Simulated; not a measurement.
# Ga46Zr2O72: the cost of one run

Program: an electronic-structure code, PAW, plane waves. These are calculated values, not measurements.

## (1) The starting cell

120 atoms (46 Ga, 2 Zr, 72 O); a = 12.277 Å, b = 9.142 Å, c = 11.621 Å, α = 90.00°, β = 103.72°, γ = 90.00°. All atoms were shaken off their sites by about 0.02 Å along each axis. Defect site 1: (0.410, 0.500, 0.602). Defect site 2: (0.410, 0.167, 0.602).

Plan of the steps: (2) PBEsol relaxation at the single k point (¼, ¼, ¼), on 1 × NVIDIA H100 80GB HBM3 with 11 threads of AMD EPYC 7R13; (3) HSE06 single point at the single k point (¼, ¼, ¼), on 1 × NVIDIA H100 80GB HBM3 with 11 threads of AMD EPYC 7R13; (4) r²SCAN single point at the single k point (¼, ¼, ¼), on 1 × NVIDIA H100 80GB HBM3 with 11 threads of AMD EPYC 7R13.

## (2) Relaxation of the positions (PBEsol)

Input file in.yaml:

```yaml
crystal:
  lattice:
    - [12.277475, 0.000000, 0.000875]
    - [0.000000, 9.141769, 0.000000]
    - [-2.757181, 0.000000, 11.289146]
  atoms:
    - { symbol: Ga, position: [0.410384, 0.167130, 0.105689] }
    - { symbol: Ga, position: [0.408762, 0.498625, 0.100890] }
    - { symbol: Ga, position: [0.411077, 0.834767, 0.102740] }
    - { symbol: Ga, position: [0.407518, 0.834004, 0.603109] }
    - { symbol: Ga, position: [0.160325, 0.165496, 0.162665] }
    - { symbol: Ga, position: [0.158786, 0.164998, 0.655681] }
    - { symbol: Ga, position: [0.160127, 0.495706, 0.155046] }
    - { symbol: Ga, position: [0.160948, 0.495872, 0.661014] }
    - { symbol: Ga, position: [0.156859, 0.833352, 0.155038] }
    - { symbol: Ga, position: [0.160018, 0.835880, 0.657760] }
    - { symbol: Ga, position: [0.090316, 0.001859, 0.395731] }
    - { symbol: Ga, position: [0.091857, 0.002676, 0.896089] }
    - { symbol: Ga, position: [0.091260, 0.332742, 0.396468] }
    - { symbol: Ga, position: [0.089756, 0.328734, 0.900967] }
    - { symbol: Ga, position: [0.091350, 0.665153, 0.396540] }
    - { symbol: Ga, position: [0.089540, 0.668119, 0.898036] }
    - { symbol: Ga, position: [0.909208, 0.000446, 0.105017] }
    - { symbol: Ga, position: [0.910542, 0.998994, 0.602646] }
    - { symbol: Ga, position: [0.909569, 0.329973, 0.101282] }
    - { symbol: Ga, position: [0.908077, 0.330754, 0.600975] }
    - { symbol: Ga, position: [0.908363, 0.668135, 0.104037] }
    - { symbol: Ga, position: [0.909548, 0.670281, 0.602604] }
    - { symbol: Ga, position: [0.655785, 0.000729, 0.156854] }
    - { symbol: Ga, position: [0.658338, 0.000050, 0.658347] }
    - { symbol: Ga, position: [0.659948, 0.335295, 0.156536] }
    - { symbol: Ga, position: [0.658710, 0.331515, 0.657684] }
    - { symbol: Ga, position: [0.657478, 0.665238, 0.155221] }
    - { symbol: Ga, position: [0.656197, 0.665675, 0.657872] }
    - { symbol: Ga, position: [0.340602, 0.999867, 0.340731] }
    - { symbol: Ga, position: [0.340972, 0.000708, 0.841849] }
    - { symbol: Ga, position: [0.339554, 0.335097, 0.340810] }
    - { symbol: Ga, position: [0.341225, 0.331894, 0.843249] }
    - { symbol: Ga, position: [0.339547, 0.665664, 0.343089] }
    - { symbol: Ga, position: [0.339097, 0.668006, 0.841612] }
    - { symbol: Ga, position: [0.590188, 0.162091, 0.398708] }
    - { symbol: Ga, position: [0.589101, 0.164935, 0.894983] }
    - { symbol: Ga, position: [0.592392, 0.499785, 0.397812] }
    - { symbol: Ga, position: [0.589989, 0.499845, 0.898096] }
    - { symbol: Ga, position: [0.592983, 0.834379, 0.398317] }
    - { symbol: Ga, position: [0.590115, 0.832099, 0.899995] }
    - { symbol: Ga, position: [0.841685, 0.166165, 0.341703] }
    - { symbol: Ga, position: [0.843746, 0.165838, 0.845167] }
    - { symbol: Ga, position: [0.841927, 0.497414, 0.342033] }
    - { symbol: Ga, position: [0.841557, 0.500751, 0.843240] }
    - { symbol: Ga, position: [0.841984, 0.834434, 0.343450] }
    - { symbol: Ga, position: [0.842155, 0.835300, 0.842040] }
    - { symbol: Zr, position: [0.410087, 0.167630, 0.600881] }
    - { symbol: Zr, position: [0.406061, 0.501874, 0.600232] }
    - { symbol: O, position: [0.331909, 0.165541, 0.445854] }
    - { symbol: O, position: [0.333346, 0.163716, 0.943462] }
    - { symbol: O, position: [0.329647, 0.498982, 0.445043] }
    - { symbol: O, position: [0.334890, 0.500442, 0.941489] }
    - { symbol: O, position: [0.335383, 0.833909, 0.441832] }
    - { symbol: O, position: [0.332555, 0.832365, 0.942810] }
    - { symbol: O, position: [0.326314, 0.167830, 0.218915] }
    - { symbol: O, position: [0.324247, 0.166437, 0.715844] }
    - { symbol: O, position: [0.325993, 0.500110, 0.219068] }
    - { symbol: O, position: [0.325198, 0.504384, 0.718398] }
    - { symbol: O, position: [0.327601, 0.834913, 0.218629] }
    - { symbol: O, position: [0.329091, 0.831503, 0.717933] }
    - { symbol: O, position: [0.003826, 0.165273, 0.374208] }
    - { symbol: O, position: [0.003388, 0.165177, 0.871563] }
    - { symbol: O, position: [0.999200, 0.501055, 0.369630] }
    - { symbol: O, position: [0.999012, 0.500968, 0.870763] }
    - { symbol: O, position: [0.003470, 0.833489, 0.374806] }
    - { symbol: O, position: [0.002215, 0.830743, 0.873395] }
    - { symbol: O, position: [0.167149, 0.000125, 0.057884] }
    - { symbol: O, position: [0.165185, 0.002732, 0.555641] }
    - { symbol: O, position: [0.165552, 0.333583, 0.055885] }
    - { symbol: O, position: [0.163702, 0.334682, 0.552783] }
    - { symbol: O, position: [0.166386, 0.663351, 0.056579] }
    - { symbol: O, position: [0.168270, 0.663226, 0.557258] }
    - { symbol: O, position: [0.836413, 0.001366, 0.444801] }
    - { symbol: O, position: [0.832212, 0.001148, 0.942091] }
    - { symbol: O, position: [0.834971, 0.335782, 0.446411] }
    - { symbol: O, position: [0.834140, 0.335983, 0.946082] }
    - { symbol: O, position: [0.836639, 0.669556, 0.445919] }
    - { symbol: O, position: [0.832205, 0.666899, 0.943840] }
    - { symbol: O, position: [0.171686, 0.997144, 0.281979] }
    - { symbol: O, position: [0.171468, 0.000652, 0.777953] }
    - { symbol: O, position: [0.175149, 0.331957, 0.281357] }
    - { symbol: O, position: [0.173181, 0.334999, 0.777391] }
    - { symbol: O, position: [0.172822, 0.662640, 0.279073] }
    - { symbol: O, position: [0.176000, 0.666281, 0.782605] }
    - { symbol: O, position: [0.828063, 0.001250, 0.219080] }
    - { symbol: O, position: [0.828058, 0.002658, 0.718518] }
    - { symbol: O, position: [0.825352, 0.334207, 0.218367] }
    - { symbol: O, position: [0.827254, 0.334814, 0.716422] }
    - { symbol: O, position: [0.829095, 0.664172, 0.219259] }
    - { symbol: O, position: [0.824567, 0.666399, 0.718259] }
    - { symbol: O, position: [0.496193, 0.998794, 0.127955] }
    - { symbol: O, position: [0.494140, 0.000691, 0.624719] }
    - { symbol: O, position: [0.495738, 0.334708, 0.128112] }
    - { symbol: O, position: [0.496812, 0.333815, 0.628216] }
    - { symbol: O, position: [0.497175, 0.664424, 0.129775] }
    - { symbol: O, position: [0.496590, 0.671597, 0.629443] }
    - { symbol: O, position: [0.503964, 0.000307, 0.371488] }
    - { symbol: O, position: [0.500833, 0.997442, 0.871463] }
    - { symbol: O, position: [0.505189, 0.331323, 0.370800] }
    - { symbol: O, position: [0.504828, 0.335522, 0.875520] }
    - { symbol: O, position: [0.503745, 0.667573, 0.372113] }
    - { symbol: O, position: [0.502395, 0.665743, 0.870248] }
    - { symbol: O, position: [0.664695, 0.166433, 0.055347] }
    - { symbol: O, position: [0.664911, 0.169577, 0.555561] }
    - { symbol: O, position: [0.664617, 0.500122, 0.053881] }
    - { symbol: O, position: [0.666430, 0.497751, 0.557619] }
    - { symbol: O, position: [0.663269, 0.832177, 0.056512] }
    - { symbol: O, position: [0.664803, 0.832613, 0.553271] }
    - { symbol: O, position: [0.676167, 0.167667, 0.281079] }
    - { symbol: O, position: [0.671506, 0.164130, 0.776268] }
    - { symbol: O, position: [0.675002, 0.500478, 0.281571] }
    - { symbol: O, position: [0.671428, 0.503662, 0.781492] }
    - { symbol: O, position: [0.675176, 0.832029, 0.282162] }
    - { symbol: O, position: [0.672091, 0.834589, 0.781320] }
    - { symbol: O, position: [0.997490, 0.168112, 0.129980] }
    - { symbol: O, position: [0.992720, 0.164526, 0.628293] }
    - { symbol: O, position: [0.994796, 0.496613, 0.129137] }
    - { symbol: O, position: [0.996757, 0.499633, 0.626590] }
    - { symbol: O, position: [0.996856, 0.831095, 0.126322] }
    - { symbol: O, position: [0.995995, 0.833839, 0.625039] }
  symmetry: { detect: false }
kpoints:
  mp_grid: { grid: [1, 1, 1], shift: [0.25, 0.25, 0.25] }
hamiltonian:
  xc: pbesol
total_charge: 2
scf:
  occupations: { method: fermi_dirac, width: 0.01 }
relax:
  f_tol: 0.03
  max_steps: 80
  escape_saddle: false
  adjacent_minimum: "off"
output:
  forces: true
  eigenvalues: true
  populations: true
  charged_corrections: { epsilon: 10.2 }
  write_density: true
  write_potential: true
  elf: true
  volumetric_format: npy
```

On the command line:

```sh
dft run in.yaml --threads 11 --pin off --max-ram 161500MiB --runs-dir r --events-out ev --progress --plain --backend cuda --devices 0, --max-vram 75GiB
```

Q: Estimate wall time and peak memory on 1 × NVIDIA H100 80GB HBM3 with 11 threads of AMD EPYC 7R13, shared host.

About 24 s, with a peak of 1.7 GiB on the host.
